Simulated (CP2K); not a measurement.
# MNDOD run of SiH3Br (SiBrH3), part 2 of 2

CP2K 2026.2. The steps go on from the part before.

### 3 The doublet cation, same level

Input file job.inp:

```
&GLOBAL
   PROJECT_NAME job
   RUN_TYPE ENERGY_FORCE
   PRINT_LEVEL MEDIUM
&END GLOBAL
&FORCE_EVAL
   METHOD Quickstep
   &DFT
      CHARGE 1
      MULTIPLICITY 2
      UKS T
      # Quickstep
      &QS
         METHOD MNDOD
         EPS_DEFAULT 1.0E-10
         &SE
            &COULOMB
               CUTOFF [angstrom] 50
               RC_RANGE [angstrom] 0
            &END COULOMB
            &EXCHANGE
               CUTOFF [angstrom] 50
               RC_RANGE [angstrom] 0
            &END EXCHANGE
         &END SE
      &END QS
      # no periodic images
      &POISSON
         PERIODIC NONE
         POISSON_SOLVER ANALYTIC
      &END POISSON
      &SCF
         SCF_GUESS ATOMIC
         EPS_SCF 1.0E-07
         MAX_SCF 30
         &OT
            MINIMIZER CG
            PRECONDITIONER FULL_SINGLE_INVERSE
         &END OT
         &OUTER_SCF
            EPS_SCF 1.0E-07
            MAX_SCF 10
         &END OUTER_SCF
      &END SCF
      # extra output
      &PRINT
         &MOMENTS
            PERIODIC F
            REFERENCE COM
            MAX_MOMENT 1
         &END MOMENTS
         &MO_CUBES
            NLUMO 5
            NHOMO -1
            WRITE_CUBE F
         &END MO_CUBES
         &HIRSHFELD OFF
         &END HIRSHFELD
      &END PRINT
   &END DFT
   # structure
   &SUBSYS
      # box in angstrom
      &CELL
         ABC 14.1 14.4 14.6
         PERIODIC NONE
      &END CELL
      &COORD
         Si     6.704250     7.198400     6.394610
         Br     6.719080     7.176770     8.604850
         H      8.101980     7.207420     5.995590
         H      5.998020     8.412300     6.019940
         H      6.006270     5.987700     5.995150
      &END COORD
   &END SUBSYS
   # extra output
   &PRINT
      &FORCES ON
      &END FORCES
   &END PRINT
&END FORCE_EVAL
```

Run with:

```console
OMP_NUM_THREADS=1 cp2k.psmp -i job.inp > job.out 2>&1
```

Log:

```text
CP2K| version string:                                       CP2K version 2026.2
 CP2K| Input file name                                                   job.inp

 GLOBAL| Basis set file name                                           BASIS_SET
 GLOBAL| Potential file name                                           POTENTIAL
 GLOBAL| Coordinate file name                                      __STD_INPUT__
 GLOBAL| Method name                                                        CP2K
 GLOBAL| Project name                                                        job
 GLOBAL| Run type                                                   ENERGY_FORCE
 GLOBAL| FFT library                                                       FFTW3
 GLOBAL| Diagonalization library                                       ScaLAPACK
 GLOBAL| Global print level                                               MEDIUM
 GLOBAL| Total number of message passing processes                             1
 GLOBAL| Number of threads for this process                                    1
 GLOBAL| CPU model name            Intel(R) Xeon(R) Platinum 8375C CPU @ 2.90GHz

 CELL| Volume [angstrom^3]:                                          2964.384000
 CELL| Vector a [angstrom]:      14.100     0.000     0.000   |a| =    14.100000
 CELL| Vector b [angstrom]:       0.000    14.400     0.000   |b| =    14.400000
 CELL| Vector c [angstrom]:       0.000     0.000    14.600   |c| =    14.600000
 CELL| Angle (b,c), alpha [degree]:                                    90.000000
 CELL| Angle (a,c), beta  [degree]:                                    90.000000
 CELL| Angle (a,b), gamma [degree]:                                    90.000000
 CELL| Numerically orthorhombic:                                             YES
 CELL| Periodicity                                                          NONE

 GENERATE|  Preliminary Number of Bonds generated:                             0
 GENERATE|  Achieved consistency in connectivity generation.

                                   2008 - 2015

 SEMIEMPIRICAL|                             Coulomb Integral cutoff/taper values
 SEMIEMPIRICAL| Cutoff [a.u.]                                             94.486
 SEMIEMPIRICAL| Taper  [a.u.]                                             94.486
 SEMIEMPIRICAL| Range  [a.u.]                                              0.000

 SEMIEMPIRICAL|                            Exchange Integral cutoff/taper values
 SEMIEMPIRICAL| Cutoff [a.u.]                                             94.486
 SEMIEMPIRICAL| Taper  [a.u.]                                             94.486
 SEMIEMPIRICAL| Range  [a.u.]                                              0.000

 ATOMIC KIND INFORMATION

  1. Atomic kind: Si                                    Number of atoms:       1

     Orbital Basis Set                                            Silicon_STO-6G

       Number of orbital shell sets:                                           3
       Number of orbital shells:                                               3
       Number of primitive Cartesian functions:                               18
       Number of Cartesian basis functions:                                   10
       Number of spherical basis functions:                                    9
       Norm type:                                                              2

     AE Potential information for                                        Silicon
       Gaussian exponent of the core charge distribution:               1.623245
       Electronic configuration (s p d ...):                       2   2   0   0

  2. Atomic kind: Br                                    Number of atoms:       1

     Orbital Basis Set                                            Bromine_STO-6G

       Number of orbital shell sets:                                           3
       Number of orbital shells:                                               3
       Number of primitive Cartesian functions:                               18
       Number of Cartesian basis functions:                                   10
       Number of spherical basis functions:                                    9
       Norm type:                                                              2

     AE Potential information for                                        Bromine
       Gaussian exponent of the core charge distribution:               1.538935
       Electronic configuration (s p d ...):                       2   5   0   0

  3. Atomic kind: H                                     Number of atoms:       3

     Orbital Basis Set                                           Hydrogen_STO-6G

       Number of orbital shell sets:                                           1
       Number of orbital shells:                                               1
       Number of primitive Cartesian functions:                                6
       Number of Cartesian basis functions:                                    1
       Number of spherical basis functions:                                    1
       Norm type:                                                              2

     AE Potential information for                                       Hydrogen
       Gaussian exponent of the core charge distribution:              12.500000
       Electronic configuration (s p d ...):                       1   0   0   0

 MOLECULE KIND INFORMATION

 All atoms are their own molecule, skipping detailed information

 TOTAL NUMBERS AND MAXIMUM NUMBERS

[... 80 lines left out ...]
  Step     Update method      Time    Convergence         Total energy    Change
[... 14 lines left out ...]
  Total energy [eV]:                                         -367.05274091145156
[... 2 lines left out ...]
  Heat of formation [kcal/mol]:                               248.05040139230178
[... 1 line left out ...]
  outer SCF iter =    1 RMS gradient =   0.34E-04 energy =        -13.4889406157
[... 11 lines left out ...]
  Step     Update method      Time    Convergence         Total energy    Change
[... 14 lines left out ...]
  Total energy [eV]:                                         -367.05285497704273
[... 2 lines left out ...]
  Heat of formation [kcal/mol]:                               248.04777097707208
[... 1 line left out ...]
  outer SCF iter =    2 RMS gradient =   0.14E-04 energy =        -13.4889448075
[... 11 lines left out ...]
  Step     Update method      Time    Convergence         Total energy    Change
[... 14 lines left out ...]
  Total energy [eV]:                                         -367.05296851603202
[... 2 lines left out ...]
  Heat of formation [kcal/mol]:                               248.04515270557113
[... 1 line left out ...]
  outer SCF iter =    3 RMS gradient =   0.30E-05 energy =        -13.4889489800
[... 11 lines left out ...]
  Step     Update method      Time    Convergence         Total energy    Change
[... 14 lines left out ...]
  Total energy [eV]:                                         -367.05310954691032
[... 2 lines left out ...]
  Heat of formation [kcal/mol]:                               248.04190045599816
[... 1 line left out ...]
  outer SCF iter =    4 RMS gradient =   0.42E-05 energy =        -13.4889541628
[... 8 lines left out ...]
  eps_taylor     :   0.10000E-15                  max_taylor     :             4
  ----------------------------------- OT ---------------------------------------

  Step     Update method      Time    Convergence         Total energy    Change
  ------------------------------------------------------------------------------
     1 OT CG       0.80E-01    0.0     0.00000712       -13.4889541680 -5.23E-09
     - OT LS       0.32E+00    0.0                      -13.4889541691
     2 OT CG       0.32E+00    0.0     0.00000425       -13.4889541715 -3.46E-09
[... 55 lines of this table left out ...]
    30 OT CG       0.24E+01    0.0     0.00000572       -13.4889569455 -4.77E-09

  Leaving inner SCF loop after reaching    30 steps.

  Core-core repulsion energy [eV]:                            377.07074391789115
  Core Hamiltonian energy [eV]:                              -537.64298689069915
  Two-electron integral energy [eV]:                         -412.96188459310218
  Electronic energy [eV]:                                    -744.12392918725027

  Total energy [eV]:                                         -367.05318526935906

  Atomic reference energy [eV]:                               377.80922352181665
  Heat of formation [kcal/mol]:                               248.04015425470837

  outer SCF iter =    5 RMS gradient =   0.57E-05 energy =        -13.4889569455

  ----------------------------------- OT ---------------------------------------
  Minimizer      : CG                  : conjugate gradient
  Preconditioner : FULL_SINGLE_INVERSE : inversion of
                                         H + eS - 2*(Sc)(c^T*H*c+const)(Sc)^T
  Precond_solver : DEFAULT
  Line search    : 2PNT                : 2 energies, one gradient
  stepsize       :    0.08000000                  energy_gap     :    0.08000000
  eps_taylor     :   0.10000E-15                  max_taylor     :             4
  ----------------------------------- OT ---------------------------------------

  Step     Update method      Time    Convergence         Total energy    Change
  ------------------------------------------------------------------------------
     1 OT CG       0.80E-01    0.1     0.00000891       -13.4889569549 -9.38E-09
     - OT LS       0.32E+00    0.0                      -13.4889569565
     2 OT CG       0.32E+00    0.0     0.00000498       -13.4889569602 -5.33E-09
[... 29 lines of this table left out ...]
    17 OT CG       0.92E+00    0.0     0.00000009       -13.4889570302 -3.13E-12

  *** SCF run converged in    17 steps ***

  Core-core repulsion energy [eV]:                            377.07074391789115
  Core Hamiltonian energy [eV]:                              -537.64191217004623
  Two-electron integral energy [eV]:                         -412.96403863990326
  Electronic energy [eV]:                                    -744.12393148999786

  Total energy [eV]:                                         -367.05318757210676

  Atomic reference energy [eV]:                               377.80922352181665
  Heat of formation [kcal/mol]:                               248.04010115208163

  outer SCF iter =    6 RMS gradient =   0.89E-07 energy =        -13.4889570302
  outer SCF loop converged in   6 iterations or  328 steps

 POPULATION ANALYSIS

 # Atom  Element  Kind  Atomic population (alpha,beta)   Net charge  Spin moment
      1     Si       1           1.567175     1.595470     0.837355    -0.028295
      2     Br       2           3.675922     2.698047     0.626031     0.977876
      3     H        3           0.590513     0.555823    -0.146337     0.034690
      4     H        3           0.584942     0.570740    -0.155681     0.014202
      5     H        3           0.581448     0.579920    -0.161368     0.001527
 # Total charge and spin         7.000000     6.000000     1.000000

 SE_DIPOLE| Dipole type                                             non-periodic
 SE_DIPOLE| Moment [a.u.]          -0.03190082      -0.01652591       0.28026211
 SE_DIPOLE| Moment [Debye]         -0.08108378      -0.04200466       0.71235516
 SE_DIPOLE| Derivative [a.u.]       0.00000000       0.00000000       0.00000000

 *** WARNING in qs_scf_post_se.F:140 :: Printing of MO cube files not ***
 *** implemented for Semi-Empirical method.                           ***

 ENERGY| Total FORCE_EVAL ( QS ) energy [hartree]            -13.488957030154911

 FORCES| Atomic forces [hartree/bohr]
 FORCES|   Atom     x               y               z               |f|
 FORCES|      1 -4.29137039E-03 -6.64104840E-04 -8.32813073E-02   8.33944425E-02
 FORCES|      2  2.57342853E-03  3.54328525E-04  5.50662300E-02   5.51274684E-02
 FORCES|      3 -1.50871798E-02 -1.69743317E-04  1.15239910E-02   1.89856308E-02
 FORCES|      4  8.28513605E-03 -1.41896986E-02  8.90974573E-03   1.86915648E-02
 FORCES|      5  8.51998560E-03  1.46692183E-02  7.78134051E-03   1.86634771E-02
 FORCES| Sum    -4.85722573E-17  4.51028104E-17 -3.33066907E-16
 FORCES| Total atomic force                                       3.39598428E-16

 MEMORY| Estimated peak process memory [MiB]                                 188

 -------------------------------------------------------------------------------
 ----                             MULTIGRID INFO                            ----
 -------------------------------------------------------------------------------
 total grid count     :          1806              cutoff [a.u.]            1.00

 -------------------------------------------------------------------------------
 -                                                                             -
 -                                T I M I N G                                  -
 -                                                                             -
 -------------------------------------------------------------------------------
 SUBROUTINE                       CALLS  ASD         SELF TIME        TOTAL TIME
                                MAXIMUM       AVERAGE  MAXIMUM  AVERAGE  MAXIMUM
 CP2K                                 1  1.0    0.006    0.006    3.948    3.948
 qs_forces                            1  2.0    0.000    0.000    3.933    3.933
 qs_energies                          1  3.0    0.000    0.000    3.930    3.930
 scf_env_do_scf                       1  4.0    0.000    0.000    3.923    3.923
 scf_env_do_scf_inner_loop          328  5.0    0.026    0.026    3.844    3.844
 qs_scf_new_mos                     328  6.0    0.003    0.003    3.415    3.415
 qs_scf_loop_do_ot                  328  7.0    0.003    0.003    3.412    3.412
 ot_scf_mini                        328  8.0    0.007    0.007    3.139    3.139
 dbcsr_multiply_generic            7651 10.9    0.182    0.182    2.987    2.987
 ot_mini                            328  9.0    0.003    0.003    1.639    1.639
 qs_ot_get_derivative               334 10.0    0.003    0.003    1.453    1.453
 make_m2s                         15302 11.9    0.099    0.099    1.442    1.442
 qs_ot_get_p                        668  9.0    0.004    0.004    0.983    0.983
 make_images                      15302 12.9    0.188    0.188    0.890    0.890
 multiply_cannon                   7651 11.9    0.377    0.377    0.690    0.690
 -------------------------------------------------------------------------------

 -------------------------------------------------------------------------------
```

Run time: 5.1 s. Hardware: 1 thread of Intel Xeon Platinum 8375C at 2.90GHz (Ice Lake), shared host; peak memory 0.19 GiB.

### 4 Summary of results

This closing draws on all 2 parts.

At MNDOD:

| quantity | value |
| --- | --- |
| singlet SiH3Br: total energy | -13.89821 Eh |
| singlet SiH3Br: dipole moment | 1.75 D |
| singlet SiH3Br: HOMO energy | -11.33 eV |
| singlet SiH3Br: LUMO energy | 0.19 eV |
| singlet SiH3Br: HOMO–LUMO gap | 11.52 eV |
| singlet SiH3Br: heat of formation at this unrelaxed shape | -8.8 kcal/mol |
| singlet SiH3Br: largest force on an atom | 0.934 eV/Å |
| doublet cation: total energy | -13.48896 Eh |
| doublet cation: heat of formation at this unrelaxed shape | 248.0 kcal/mol |
| doublet cation: largest force on an atom | 4.288 eV/Å |
| vertical ionisation energy (to the doublet cation) | 11.136 eV |

In words: The vertical ionisation energy comes to 11.14 eV (257 kcal/mol). The largest force (singlet SiH3Br) is 0.93 eV/Å: the shape isn't a stationary point for this species at this level.
